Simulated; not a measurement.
# Co3O4: the cost of one run

Method: DFT PBE+U, scalar-relativistic, plane waves, PAW.

The COD entry's cell or inner coordinates are ideal or old and differ from later refinements, so a difference from it is no clean test against experiment.

## 1. Starting point

Symmetry: Fd-3m, No. 227, cubic system. Conventional cell: a = 8.163 Å, b = 8.163 Å, c = 8.163 Å, α = 90.00°, β = 90.00°, γ = 90.00°. Around Co (site symmetry -3m) lie 6 O at 1.93 Å. Co (site symmetry -43m) has 4 O at 1.97 Å as nearest neighbours. Around O (site symmetry 3m) lie 4 Co at 1.93 to 1.97 Å.

Structure file:

```cif
data_structure
_symmetry_space_group_name_H-M 'Fd-3m:1'
_symmetry_Int_Tables_number 227
_cell_length_a 8.1628
_cell_length_b 8.1628
_cell_length_c 8.1628
_cell_angle_alpha 90.000
_cell_angle_beta 90.000
_cell_angle_gamma 90.000
_cell_volume 543.89
loop_
_atom_site_label
_atom_site_type_symbol
_atom_site_symmetry_multiplicity
_atom_site_Wyckoff_symbol
_atom_site_fract_x
_atom_site_fract_y
_atom_site_fract_z
_atom_site_occupancy
Co1 Co 16 c 0.12500 0.12500 0.12500 1
Co2 Co 8 b 0.00000 0.00000 0.50000 1
O1 O 32 e 0.38911 0.88911 0.38911 1
```

## 2. Coarse mesh, to find the state of the open shells

File input.yaml:

```yaml
crystal:
  lattice:
    - [0.0, 4.0813903857, 4.0813903857]
    - [4.0813903857, 0.0, 4.0813903857]
    - [4.0813903857, 4.0813903857, 0.0]
  atoms:
    - { symbol: Co, position: [0.625, 0.625, 0.625], spin: 4.0 }
    - { symbol: Co, position: [0.125, 0.625, 0.625], spin: 4.0 }
    - { symbol: Co, position: [0.625, 0.625, 0.125], spin: 4.0 }
    - { symbol: Co, position: [0.625, 0.125, 0.625], spin: 4.0 }
    - { symbol: Co, position: [0.0, 0.0, 0.0], spin: 4.0 }
    - { symbol: Co, position: [0.25, 0.25, 0.25], spin: -4.0 }
    - { symbol: O, position: [0.3891126129, 0.3891126129, 0.3891126129] }
    - { symbol: O, position: [0.4173378387, 0.8608873871, 0.8608873871] }
    - { symbol: O, position: [0.3891126129, 0.3891126129, 0.8326621613] }
    - { symbol: O, position: [0.8608873871, 0.4173378387, 0.8608873871] }
    - { symbol: O, position: [0.8326621613, 0.3891126129, 0.3891126129] }
    - { symbol: O, position: [0.8608873871, 0.8608873871, 0.8608873871] }
    - { symbol: O, position: [0.3891126129, 0.8326621613, 0.3891126129] }
    - { symbol: O, position: [0.8608873871, 0.8608873871, 0.4173378387] }
basis:
  ecutwfc: 420
  ecutrho_ratio: 4
kpoints:
  mp_grid: { grid: [3, 3, 3] }
hamiltonian:
  xc: pbe
  hubbard: { sites: [{ species: Co, l: d, u_eff: 3.3 }] }
scf:
  occupations: { method: gaussian, width: 0.05 }
output:
  forces: true
  stress: true
  eigenvalues: true
  populations: true
  hubbard: { sites: [{ species: Co, l: d }] }
magnetization:
  spin_polarized: true
```

The run is started by

```sh
dft run input.yaml --threads 4 --pin off --max-ram 10240MiB --backend cpu --events-out ev --progress --plain --runs-dir out
```

**Question.** How long does this run take on 4 threads of Intel Xeon Platinum 8375C at 2.90GHz (Ice Lake), shared host, and how much memory does it need?

About 1.7 min, with a peak of 1.7 GiB.
